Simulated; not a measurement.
# Sm2C3: from a guess to a relaxed structure, part 3 of 4

Aim: relax a trial structure of Sm2C3 and see where it ends.

DFT PBE, scalar-relativistic, plane waves, PAW; 4f electrons in the core of a trivalent norm-conserving potential. Earlier steps stand in the parts before.

### Step 5. Final relaxation

The end of the coarse run is made exact in the group found at a tolerance of 0.06 Å and reduced to its primitive cell.

File input.yaml:

```yaml
crystal:
  lattice:
    - [3.4054654444, 0.0, 0.0]
    - [0.0, 3.4054654444, 0.0]
    - [0.0, 0.0, 8.2101778667]
  atoms:
    - { symbol: Sm, position: [0.0, 0.0, 0.7675431035] }
    - { symbol: Sm, position: [0.0, 0.0, 0.2324568965] }
    - { symbol: C, position: [0.5, 0.5, 0.6617698414] }
    - { symbol: C, position: [0.5, 0.5, 0.3382301586] }
    - { symbol: C, position: [0.5, 0.5, 0.5] }
basis:
  ecutwfc: 690
kpoints:
  mp_grid: { grid: [12, 12, 6] }
hamiltonian:
  xc: pbe
  pseudopotentials:
    kind: paw
    paw: { Sm: "pseudopotentials/pbe/nc/lanthanide_3plus/Sm.nc.paw" }
scf:
  occupations: { method: gaussian, width: 0.1 }
output:
  forces: true
  stress: true
  eigenvalues: true
  write_density: true
  write_potential: true
  elf: true
  volumetric_format: npy
relax:
  adjacent_minimum: "off"
  f_tol: 0.01
  max_steps: 80
  cell: { stress_tol: 0.05 }
```

On the command line:

```console
> dft run input.yaml --threads 1 --pin off --max-ram 2560MiB --backend cpu --events-out ev --progress --plain --runs-dir out
```

Output:

```text
Warning: RAYON_NUM_THREADS=1 ignored (pool sized by the plan → 1); use --threads N
Sm: read from a norm-conserving record beside PAW files; such a site has no one-centre terms, and under a hybrid no exact exchange with its core (scaled_semilocal), whatever hamiltonian.pseudopotentials.frozen_core_exchange says
Engine: dft, x86_64-unknown-linux-gnu
Pseudopotentials: kind: paw
Pseudopotential: Sm, nc, valence charge 11, recommended cutoff 680.284656 eV (normal), <dir>
Pseudopotential: C, paw, valence charge 4, recommended cutoff 420 eV (normal), C.paw
Functional definition: PBE
  parameter kappa = 0.804
  parameter beta = 0.06672455060314922
  exchange = pbe_x(kappa = kappa, mu = beta*pi^2/3)
  correlation = pbe_c(beta = beta)
Crystal: 5 atoms, lattice volume = 95.215 Å³
Basis set: ecut = 690 eV, 3907 PW (Γ), exchange–correlation on 60×60×144 points (8 copies of the dense FFT grid, shifted against one another)
Bands: 22, of which v1, the nominal top of the filled ones, is band 17 counted from 1 (16 counted from 0)
Symmetry: 16 space group operations
Space group: P4/mmm (ITA 123), of the structure as read, at distance tolerance 4.6e-5 Å
k-points: 112 of 864
Non-local potential: Sm, projectors of the file, l = 0: 2, l = 1: 2, l = 2: 2, l = 3: 1
Non-local potential: C, projectors of the file, l = 0: 2, l = 1: 2, l = 2: 1
PAW form: soft (Blöchl's): semilocal exchange-correlation on the pseudo side does not see the compensation charge
PAW one-centre angular grid: C, 110 points (default); XC on 64 Gauss nodes
Initial density: superposition of atomic densities (chi_scale 0.1, normalization cell, long waves kept (reshape's long-wave potential 0.72 eV rms))
Initial wavefunctions: pseudopotential atomic-orbital guess
Functional: x = pbe(κ = 0.804, μ = 0.2195149727645171), c = pbe(β = 0.06672455060314922)
SCF iter   1: F=—  HF=-2936.278930 eV  |F-HF|=—  |Δ(HF+E_count)|=         —  Δρ=8.31e-2  dr2=1.43e1  ethr=3.10e-3  ⟨swp⟩=5.9  Hψ=12061  notcnv=0
preconditioner: auto → Kerker (q_TF=auto, 2.298 Å⁻¹)  [metal: Δε(μ)=0.024 eV  Ē_g=7.496 eV  σ=0.100 eV  W_gap=0.13  n_scr=18 (ndim 8)  ℏωp=16.1 eV  f_vac=0.000  D(μ)=1.55/eV (n_scr^D=4)]
SCF iter   2: F=—  HF=-2933.985294 eV  |F-HF|=—  |Δ(HF+E_count)|=    2.29e0  Δρ=3.60e-2  dr2=4.66e0  ethr=3.10e-3  ⟨swp⟩=3.1  Hψ=6124  notcnv=0  defer=55
SCF iter   3: F=—  HF=-2933.197486 eV  |F-HF|=—  |Δ(HF+E_count)|=   7.88e-1  Δρ=1.60e-2  dr2=1.52e0  ethr=3.10e-3  ⟨swp⟩=3.0  Hψ=4398  notcnv=0  defer=55
SCF iter   4: F=—  HF=-2932.856703 eV  |F-HF|=—  |Δ(HF+E_count)|=   3.41e-1  Δρ=7.08e-3  dr2=1.60e-1  ethr=3.10e-3  ⟨swp⟩=3.1  Hψ=5085  notcnv=0  defer=57
SCF iter   5: F=—  HF=-2932.847241 eV  |F-HF|=—  |Δ(HF+E_count)|=   9.46e-3  Δρ=2.32e-3  dr2=1.07e-2  ethr=4.72e-4  ⟨swp⟩=2.5  Hψ=4442  notcnv=0  defer=58
SCF iter   6: F=—  HF=-2932.847184 eV  |F-HF|=—  |Δ(HF+E_count)|=   5.66e-5  Δρ=7.51e-4  dr2=1.71e-3  ethr=3.15e-5  ⟨swp⟩=2.2  Hψ=4356  notcnv=0  defer=53
SCF iter   7: F=—  HF=-2932.847213 eV  |F-HF|=—  |Δ(HF+E_count)|=   2.87e-5  Δρ=2.37e-4  dr2=1.26e-4  ethr=5.03e-6  ⟨swp⟩=2.0  Hψ=3835  notcnv=0  defer=53
SCF iter   8: F=—  HF=-2932.847216 eV  |F-HF|=—  |Δ(HF+E_count)|=   3.25e-6  Δρ=5.93e-5  dr2=5.39e-6  ethr=3.70e-7  ⟨swp⟩=2.3  Hψ=3872  notcnv=0  defer=53
SCF iter   9: F=—  HF=-2932.847244 eV  |F-HF|=—  |Δ(HF+E_count)|=   2.78e-5  Δρ=1.70e-5  dr2=3.41e-7  ethr=1.58e-8  ⟨swp⟩=2.3  Hψ=4061  notcnv=0  defer=52
SCF iter  10: F=-2932.847245 eV  HF=-2932.847245 eV  |F-HF|=2.03e-8  |Δ(HF+E_count)|=   5.06e-7  Δρ=3.86e-6  dr2=1.60e-8  ethr=2.94e-10  ⟨swp⟩=15.5  Hψ=23781  notcnv=0
SCF 1 converged in 10 iterations: F = -2932.847245 eV  dr2 = 1.60e-8
relax step   1: F+E_penalty+E_count = -2932.84724483 eV  Δ(F+E_penalty+E_count) = +0.000e0 eV  max|allowed force component| = 1.246e-1 eV/Å  Δτ_max = 0.0000 Å  P = +0.085 GPa  Ω = 95.215 Å³  (10 SCF iters, dr2 threshold 1.00e-7 eV, accepted)
Crystal: 5 atoms, lattice volume = 97.052 Å³
Basis set: ecut = 690 eV, 3987 PW (Γ), exchange–correlation on 60×60×144 points (8 copies of the dense FFT grid, shifted against one another)
Initial density: handed on by an earlier stage of this run
Initial wavefunctions: those handed on with the density
iter 1 solved again at ethr=9.95e-4 eV; its pass at ethr=3.10e-3 eV (dr2=3.38e-1 eV) is discarded
SCF iter   1: F=—  HF=-2932.872230 eV  |F-HF|=—  |Δ(HF+E_count)|=         —  Δρ=7.89e-3  dr2=3.43e-1  ethr=9.95e-4  ⟨swp⟩=1.3  Hψ=16712  notcnv=0
preconditioner: auto → Kerker (q_TF=auto, 2.291 Å⁻¹)  [metal: Δε(μ)=0.015 eV  Ē_g=7.743 eV  σ=0.100 eV  W_gap=0.09  n_scr=18 (ndim 8)  ℏωp=16.0 eV  f_vac=0.000  D(μ)=2.60/eV (n_scr^D=16)]
SCF iter   2: F=—  HF=-2932.841894 eV  |F-HF|=—  |Δ(HF+E_count)|=   3.03e-2  Δρ=4.57e-3  dr2=1.53e-1  ethr=9.95e-4  ⟨swp⟩=1.6  Hψ=2565  notcnv=0
SCF iter   3: F=—  HF=-2932.815949 eV  |F-HF|=—  |Δ(HF+E_count)|=   2.59e-2  Δρ=1.34e-3  dr2=7.88e-3  ethr=4.51e-4  ⟨swp⟩=2.4  Hψ=4492  notcnv=0
SCF iter   4: F=—  HF=-2932.814356 eV  |F-HF|=—  |Δ(HF+E_count)|=   1.59e-3  Δρ=7.99e-4  dr2=1.20e-3  ethr=2.32e-5  ⟨swp⟩=2.4  Hψ=4437  notcnv=0
SCF iter   5: F=—  HF=-2932.814226 eV  |F-HF|=—  |Δ(HF+E_count)|=   1.30e-4  Δρ=2.70e-4  dr2=9.72e-5  ethr=3.53e-6  ⟨swp⟩=2.4  Hψ=3508  notcnv=0
SCF iter   6: F=—  HF=-2932.814274 eV  |F-HF|=—  |Δ(HF+E_count)|=   4.86e-5  Δρ=8.10e-5  dr2=7.29e-6  ethr=2.86e-7  ⟨swp⟩=2.7  Hψ=4043  notcnv=0
SCF iter   7: F=—  HF=-2932.814281 eV  |F-HF|=—  |Δ(HF+E_count)|=   6.12e-6  Δρ=2.44e-5  dr2=8.11e-7  ethr=2.14e-8  ⟨swp⟩=2.5  Hψ=4190  notcnv=0
SCF iter   8: F=-2932.814281 eV  HF=-2932.814281 eV  |F-HF|=1.87e-8  |Δ(HF+E_count)|=   5.04e-7  Δρ=6.75e-6  dr2=4.55e-8  ethr=1.47e-9  ⟨swp⟩=13.5  Hψ=23168  notcnv=0
SCF 2 converged in 8 iterations: F = -2932.814281 eV  dr2 = 4.55e-8
relax step   2: F+E_penalty+E_count = -2932.81428106 eV  Δ(F+E_penalty+E_count) = +3.296e-2 eV  max|allowed force component| = 4.435e-1 eV/Å  Δτ_max = 0.0909 Å  P = +0.406 GPa  Ω = 97.052 Å³  energy of the carried Pulay correction = -7.971e-5 eV  (8 SCF iters, dr2 threshold 5.00e-7 eV, rejected (line search))
Crystal: 5 atoms, lattice volume = 95.378 Å³
Basis set: ecut = 690 eV, 3915 PW (Γ), exchange–correlation on 60×60×144 points (8 copies of the dense FFT grid, shifted against one another)
iter 1 solved again at ethr=6.27e-4 eV; its pass at ethr=3.10e-3 eV (dr2=2.13e-1 eV) is discarded
SCF iter   1: F=—  HF=-2932.887641 eV  |F-HF|=—  |Δ(HF+E_count)|=         —  Δρ=6.63e-3  dr2=2.15e-1  ethr=6.27e-4  ⟨swp⟩=1.3  Hψ=16416  notcnv=0
preconditioner: auto → Kerker (q_TF=auto, 2.297 Å⁻¹)  [metal: Δε(μ)=0.039 eV  Ē_g=7.442 eV  σ=0.100 eV  W_gap=0.22  n_scr=16 (ndim 8)  ℏωp=16.1 eV  f_vac=0.000  D(μ)=1.63/eV (n_scr^D=4)]
SCF iter   2: F=—  HF=-2932.867579 eV  |F-HF|=—  |Δ(HF+E_count)|=   2.01e-2  Δρ=3.82e-3  dr2=9.39e-2  ethr=6.27e-4  ⟨swp⟩=1.5  Hψ=2558  notcnv=0
SCF iter   3: F=—  HF=-2932.850920 eV  |F-HF|=—  |Δ(HF+E_count)|=   1.67e-2  Δρ=1.11e-3  dr2=8.27e-3  ethr=2.76e-4  ⟨swp⟩=2.1  Hψ=4146  notcnv=0
SCF iter   4: F=—  HF=-2932.849333 eV  |F-HF|=—  |Δ(HF+E_count)|=   1.59e-3  Δρ=6.41e-4  dr2=1.15e-3  ethr=2.43e-5  ⟨swp⟩=2.1  Hψ=3889  notcnv=0  defer=2
SCF iter   5: F=—  HF=-2932.849254 eV  |F-HF|=—  |Δ(HF+E_count)|=   7.92e-5  Δρ=3.99e-4  dr2=2.28e-4  ethr=3.38e-6  ⟨swp⟩=2.2  Hψ=3583  notcnv=0  defer=2
SCF iter   6: F=—  HF=-2932.849236 eV  |F-HF|=—  |Δ(HF+E_count)|=   1.76e-5  Δρ=9.24e-5  dr2=7.65e-6  ethr=6.69e-7  ⟨swp⟩=2.7  Hψ=3770  notcnv=0  defer=2
SCF iter   7: F=—  HF=-2932.849273 eV  |F-HF|=—  |Δ(HF+E_count)|=   3.71e-5  Δρ=1.98e-5  dr2=4.38e-7  ethr=2.25e-8  ⟨swp⟩=2.9  Hψ=4351  notcnv=0  defer=2
SCF iter   8: F=—  HF=-2932.849271 eV  |F-HF|=—  |Δ(HF+E_count)|=   2.75e-6  Δρ=5.03e-6  dr2=2.87e-8  ethr=1.29e-9  ⟨swp⟩=2.0  Hψ=4007  notcnv=0  defer=2
SCF iter   9: F=—  HF=-2932.849271 eV  |F-HF|=—  |Δ(HF+E_count)|=   3.53e-8  Δρ=1.33e-6  dr2=2.15e-9  ethr=8.44e-11  ⟨swp⟩=2.2  Hψ=4108  notcnv=0  defer=2
SCF iter  10: F=—  HF=-2932.849271 eV  |F-HF|=—  |Δ(HF+E_count)|=   2.16e-9  Δρ=3.62e-7  dr2=1.75e-10  ethr=6.34e-12  ⟨swp⟩=2.1  Hψ=4030  notcnv=0  defer=2
SCF iter  11: F=-2932.849271 eV  HF=-2932.849271 eV  |F-HF|=1.55e-11  |Δ(HF+E_count)|=  1.43e-10  Δρ=1.11e-7  dr2=1.73e-11  ethr=1.00e-12  ⟨swp⟩=9.2  Hψ=15944  notcnv=0
the search or the solves at the SCF's close seem to have found levels that the self-consistency loop had missed (the run counts 1). By its estimate they hold under 1e-12 electrons; where the run keeps them, the occupations were computed again with them
SCF 3 converged in 11 iterations: F = -2932.849271 eV  dr2 = 1.73e-11
relax step   3: F+E_penalty+E_count = -2932.84927068 eV  Δ(F+E_penalty+E_count) = -2.026e-3 eV  max|allowed force component| = 2.458e-2 eV/Å  Δτ_max = 0.0143 Å  P = +0.094 GPa  Ω = 95.378 Å³  energy of the carried Pulay correction = -7.142e-6 eV  (11 SCF iters, accepted)
[... 9 lines left out ...]
relax step   4: F+E_penalty+E_count = -2932.84911359 eV  Δ(F+E_penalty+E_count) = +1.571e-4 eV  max|allowed force component| = 1.046e-1 eV/Å  Δτ_max = 0.0027 Å  P = -0.140 GPa  Ω = 95.433 Å³  energy of the carried Pulay correction = -9.551e-6 eV  (5 SCF iters, dr2 threshold 1.05e-7 eV, rejected (line search))
[... 13 lines left out ...]
relax step   5: F+E_penalty+E_count = -2932.84930946 eV  Δ(F+E_penalty+E_count) = -3.878e-5 eV  max|allowed force component| = 1.125e-2 eV/Å  Δτ_max = 0.0016 Å  P = +0.004 GPa  Ω = 95.426 Å³  energy of the carried Pulay correction = -9.244e-6 eV  (8 SCF iters, accepted)
[... 9 lines left out ...]
relax step   6: F+E_penalty+E_count = -2932.84931717 eV  Δ(F+E_penalty+E_count) = -7.710e-6 eV  max|allowed force component| = 1.383e-3 eV/Å  Δτ_max = 0.0006 Å  P = -0.011 GPa  Ω = 95.448 Å³  energy of the carried Pulay correction = -1.021e-5 eV  (5 SCF iters, dr2 threshold 1.68e-8 eV, accepted)
Initial wavefunctions: pseudopotential atomic-orbital guess (no wavefunctions were taken with the density)
iter 1 solved again at ethr=6.12e-8 eV; its pass at ethr=3.10e-3 eV (dr2=2.08e-5 eV) is discarded
SCF iter   1: F=—  HF=-2932.849302 eV  |F-HF|=—  |Δ(HF+E_count)|=         —  Δρ=3.21e-6  dr2=2.89e-9  ethr=6.12e-8  ⟨swp⟩=5.1  Hψ=22012  notcnv=0
eigensolver tolerance schedule: the retry pair's looser diagonalisation over-reported the residual by 7204.28 of it (diagonalisation noise at 0.17 of the residual, at the tolerance the schedule requests for it); recorded, not acted on — ethr = c·dr2/N_el stays at c = 1.0e-1
preconditioner: auto → Kerker (q_TF=auto, 2.297 Å⁻¹)  [metal: Δε(μ)=0.007 eV  Ē_g=7.567 eV  σ=0.100 eV  W_gap=0.04  n_scr=16 (ndim 8)  ℏωp=16.1 eV  f_vac=0.000  D(μ)=1.41/eV (n_scr^D=4)]
SCF iter   2: F=—  HF=-2932.849325 eV  |F-HF|=—  |Δ(HF+E_count)|=   2.26e-5  Δρ=1.52e-6  dr2=1.40e-9  ethr=8.49e-12  ⟨swp⟩=4.9  Hψ=7322  notcnv=0
SCF iter   3: F=—  HF=-2932.849325 eV  |F-HF|=—  |Δ(HF+E_count)|=   1.66e-9  Δρ=4.83e-7  dr2=6.99e-10  ethr=4.13e-12  ⟨swp⟩=2.1  Hψ=3387  notcnv=0
SCF iter   4: F=—  HF=-2932.849325 eV  |F-HF|=—  |Δ(HF+E_count)|=  1.77e-11  Δρ=3.45e-7  dr2=2.30e-10  ethr=2.06e-12  ⟨swp⟩=2.6  Hψ=3895  notcnv=0
SCF iter   5: F=-2932.849325 eV  HF=-2932.849325 eV  |F-HF|=1.50e-11  |Δ(HF+E_count)|=  1.09e-11  Δρ=2.23e-7  dr2=4.47e-11  ethr=1.00e-12  ⟨swp⟩=7.2  Hψ=15645  notcnv=0
SCF 7 converged in 5 iterations: F = -2932.849325 eV  dr2 = 4.47e-11
relax step   7: F+E_penalty+E_count = -2932.84932482 eV  Δ(F+E_penalty+E_count) = -7.653e-6 eV  max|allowed force component| = 1.381e-3 eV/Å  Δτ_max = 0.0000 Å  P = -0.011 GPa  Ω = 95.448 Å³  stress off target by 1.27e-2 GPa  SCF on the basis re-selected at this cell (its energy is not comparable with the rows above)  (5 SCF iters)
basis re-selected at this cell: Δ(F+E_penalty+E_count) = -7.653e-6 eV, ΔP = +0.000 GPa vs the last step (what re-selecting the basis moved, of the pressure what is left beyond the Pulay correction that the steps carried, after the strain that the cell walked since its last selection, with what the two solves' SCF thresholds leave and, on support functions, any second-order correction that the steps lacked; it is no measure of the basis error at this ecutwfc). This SCF's stress stands 1.27e-2 GPa from its target on what of the cell is left free (relax.cell.stress_tol is 5.00e-2 GPa) and its largest allowed force component is 1.38e-3 eV/Å (relax.f_tol is 1.00e-2 eV/Å): within both
SCF converged after 5 iterations
Free energy (F): -2932.849325 eV
Harris-Foulkes:  -2932.849325 eV  (|F-HF|=1.50e-11)
Internal energy: -2932.842261 eV  (E = F + TS)
E sigma→0 (E₀):  -2932.845793 eV
Entropy (-TS):   -0.007064 eV (-1.413 meV/atom)
Fermi energy:    9.308993 eV
--- Per-component energies (eV) ---
  E_band       = -197.309558
  E_kinetic    = 784.288610
  E_local      = -1576.827941  (includes V_loc(G=0)·N_el)
  E_nonlocal   = 148.449863
  E_hartree    = 508.586839
  E_xc         = -686.865901
  E_vxc        = -551.289770  (∫ρ·V_xc dr)
  E_paw        = -297.029569  (= ΣΔE_a)
  E_vpaw       = -19.103886  (= ΣTr[D̂ρ^β])
  E_aug_tail   = 0.000003  (compensation charges beyond the density's cutoff)
  E_ewald      = -1813.444165
  E_smearing   = -0.007064  (= −TS)
  E_closure    = 0.000000  (closes the sum)
  Σ components = -2932.849325   (vs F -2932.849325, Δ=0.00e0)
--- Forces (eV/Å), atoms counted from 1 ---
  atom   1  Sm    -0.00000000     0.00000000     0.00082084
  atom   2  Sm     0.00000000     0.00000000    -0.00082084
  atom   3  C     -0.00000000     0.00000000     0.00138076
  atom   4  C      0.00000000     0.00000000    -0.00138076
  atom   5  C      0.00000000    -0.00000000     0.00000000
  max |Σ_I F_I| component: 2.17e-19 eV/Å
--- Stress (GPa, compression-positive) ---
       -0.009983      -0.000000      -0.000000
       -0.000000      -0.009983      -0.000000
       -0.000000      -0.000000      -0.012723
  P = ⅓ Tr σ = -0.0109 GPa (-0.109 kbar)
--- Band table (eV; the first three rows and the last of 112) ---
  k-point 0: bands = ["-31.8847", "-31.8754", "-11.6044", "-11.3784", "-10.9080", "-10.9080", "-10.8927", "-10.8927", "-6.2135", "-3.0812", "2.8640", "4.1721", "5.4444", "5.4444", "7.8008", "8.7493", "9.0163", "9.1084", "9.1084", "11.6088", "13.2221", "13.2221"]
  k-point 1: bands = ["-31.8844", "-31.8757", "-11.5910", "-11.3929", "-10.9072", "-10.9072", "-10.8935", "-10.8935", "-6.2106", "-3.0846", "2.8898", "4.1329", "5.4460", "5.4460", "7.8744", "8.7657", "8.9974", "9.0986", "9.0986", "11.4926", "13.3040", "13.3040"]
  k-point 2: bands = ["-31.8837", "-31.8765", "-11.5556", "-11.4308", "-10.9051", "-10.9051", "-10.8957", "-10.8957", "-6.2047", "-3.0914", "2.9460", "4.0506", "5.4492", "5.4492", "8.0353", "8.8107", "8.9473", "9.0793", "9.0793", "11.2051", "13.2964", "13.5320"]
  k-point 111: bands = ["-31.7514", "-31.7453", "-11.6271", "-11.6271", "-11.6198", "-11.6198", "-11.2869", "-11.1926", "-5.8211", "-2.9007", "3.2706", "3.8091", "3.8091", "4.3426", "7.2591", "7.2591", "11.1505", "11.1505", "11.2942", "11.7025", "12.3646", "12.3646"]
--- Relaxed structure (6 steps of the walk, 4 accepted, 1 SCFs on fresh bases) ---
  F+E_penalty+E_count = -2932.84932482 eV   max|allowed force component| = 1.381e-3 eV/Å   (the final SCF, on the basis selected at the relaxed cell)
  cell:  # Å, volume = 95.4484 Å³
    - [3.41390724540913, -4.488471562378764e-36, 0.0]
    - [-4.488471562378764e-36, 3.41390724540913, 0.0]
    - [0.0, 0.0, 8.189645277654945]
  atoms:
    - { symbol: Sm, position: [2.0736010797417597e-87, -7.732004299652626e-38, 0.7659590616947393] }
    - { symbol: Sm, position: [2.3720739624318615e-87, -7.732004299652626e-38, 0.23404093830526057] }
    - { symbol: C, position: [0.49999999999999994, 0.49999999999999994, 0.6624147061684083] }
    - { symbol: C, position: [0.49999999999999994, 0.49999999999999994, 0.33758529383159175] }
    - { symbol: C, position: [0.49999999999999994, 0.49999999999999994, 0.5] }
```

Run time: 9.4 min. Hardware: 1 thread of Intel Xeon at 2.50GHz (Skylake/Cascade Lake), shared host; peak memory 0.67 GiB.

The steps of the relaxation:

| step | energy from step 1 (eV/cell) | largest force component (eV/Å) | pressure (GPa) | volume (Å³) |
| --- | --- | --- | --- | --- |
| 1 | 0.0000 | 0.1246 | 0.09 | 95.22 |
| 2 | 0.0330 | 0.4435 | 0.41 | 97.05 |
| 3 | -0.0020 | 0.0246 | 0.09 | 95.38 |
| 4 | -0.0019 | 0.1046 | -0.14 | 95.43 |
| 5 | -0.0021 | 0.0112 | 0.00 | 95.43 |
| 6 | -0.0021 | 0.0014 | -0.01 | 95.45 |
| 7 | -0.0021 | 0.0014 | -0.01 | 95.45 |

Step 1 is the start. Step 7 repeats the geometry before it on a plane-wave basis chosen anew for that cell, so its energy need not be comparable with the rows above. Steps 2, 4 were tried and not accepted.

|  | before | after | change |
| --- | --- | --- | --- |
| a (Å) | 3.405 | 3.414 | +0.2 % |
| b (Å) | 3.405 | 3.414 | +0.2 % |
| c (Å) | 8.210 | 8.190 | -0.3 % |
| volume (Å³/atom) | 19.04 | 19.09 | +0.2 % |
| shortest distance (Å) | 1.328 | 1.330 | +0.1 % |
| space group (0.01 Å) | P4/mmm | P4/mmm | same |

Forces and stress were held to the start's 16 operations: a distortion of lower symmetry was not tested.

Density in a lattice plane of the grid's cell (edges 3.41 and 8.19 Å, at 0.500 of the third edge), which holds C.

Ten even steps from ' ' (0.04 e/Å³) to '@' (2.36 e/Å³):
```
                    
                    
                    
                    
      ..::--::..    
    ..--**##**--..  
    ..--**##**--..  
      ::**@@**::    
      ::**@@**::    
      ::**##**::    
      ::**@@**::    
      ::**@@**::    
    ..--**##**--..  
    ..--**##**--..  
      ..::--::..    
                    
                    
                    
                    
                    
```
Columns run along the first of these edges and rows up along the second, over one cell in 10 and 20 even steps from the bottom left corner. Atoms in the plane (fractional): C at (0.50, 0.66), C at (0.50, 0.34), C at (0.50, 0.50).

ELF in the same plane.

Ten even steps from '0' (0.03) to '9' (0.85):
```
6655555556
1111111111
0001222100
0025787520
1269999962
1389848983
1378404873
0258989852
0158888851
0157303751
0158888851
0258989852
1378404873
1389848983
1269999962
0025787520
0001222100
1111111111
6655555556
8877777778
```
Columns run along the first of these edges and rows up along the second, over one cell in 10 and 20 even steps from the bottom left corner. Atoms in the plane (fractional): C at (0.50, 0.66), C at (0.50, 0.34), C at (0.50, 0.50).

Both are smooth fields of the valence electrons: close to the nuclei they are not physical.

Maxima of ELF outside the ion cores: 0.88 on the C–C line, 0.5 Å from C; 0.87 beside C, off the lines to its neighbours, 0.8 Å from C; 0.86 in the shell around C, 0.8 Å from C.

### Step 6. Variant: lower_state_search off, ecutwfc left out

File input.yaml:

```yaml
crystal:
  lattice:
    - [3.4139072454, 0.0, 0.0]
    - [0.0, 3.4139072454, 0.0]
    - [0.0, 0.0, 8.1896452777]
  atoms:
    - { symbol: Sm, position: [0.0, 0.0, 0.7659590617] }
    - { symbol: Sm, position: [0.0, 0.0, 0.2340409383] }
    - { symbol: C, position: [0.5, 0.5, 0.6624147062] }
    - { symbol: C, position: [0.5, 0.5, 0.3375852938] }
    - { symbol: C, position: [0.5, 0.5, 0.5] }
kpoints:
  mp_grid: { grid: [12, 12, 6] }
hamiltonian:
  xc: pbe
  pseudopotentials:
    kind: paw
    paw: { Sm: "pseudopotentials/pbe/nc/lanthanide_3plus/Sm.nc.paw" }
scf:
  occupations: { method: gaussian, width: 0.1 }
  lower_state_search: "off"
output:
  forces: true
  eigenvalues: true
  stress: true
```

On the command line:

```console
> dft run input.yaml --threads 1 --pin off --max-ram 2560MiB --backend cpu --events-out ev --progress --plain --runs-dir out
```

Output (excerpt; [...] marks lines left out):

```text
Warning: RAYON_NUM_THREADS=1 ignored (pool sized by the plan → 1); use --threads N
Sm: read from a norm-conserving record beside PAW files; such a site has no one-centre terms, and under a hybrid no exact exchange with its core (scaled_semilocal), whatever hamiltonian.pseudopotentials.frozen_core_exchange says
[...]
Pseudopotentials: kind: paw
Pseudopotential: Sm, nc, valence charge 11, recommended cutoff 680.284656 eV (normal), <dir>
[...]
  atom   2  Sm     0.00000000     0.00000000    -0.00082781
  atom   3  C      0.00000000     0.00000000     0.00152118
  atom   4  C      0.00000000     0.00000000    -0.00152118
  atom   5  C      0.00000000     0.00000000     0.00000000
[...]
--- Stress (GPa, compression-positive) ---
       -0.009882       0.000000       0.000000
        0.000000      -0.009882       0.000000
        0.000000       0.000000      -0.012162
  P = ⅓ Tr σ = -0.0106 GPa (-0.106 kbar)
--- Band table (eV; the first three rows and the last of 112) ---
[... band rows left out ...]
[...]
```

Wall time 76 s (1 thread of Intel Xeon at 2.50GHz (Skylake/Cascade Lake), shared host); peak memory 0.61 GiB.

| run | ending | energy change | pressure (GPa) | gap (eV) | force (eV/Å) | cycles | time |
| --- | --- | --- | --- | --- | --- | --- | --- |
| step 5 | converged | 0 | 0.0 | 0.00 | 0.00 | - | 9.4 min |
| variant | converged | 0.0 meV/atom | 0.0 | 0.00 | 0.00 | 10 | 76 s |

Changing the search for lower states and cutoff hardly moves the energy: 0.0 meV/atom.

(Continued in part 4 of 4.)
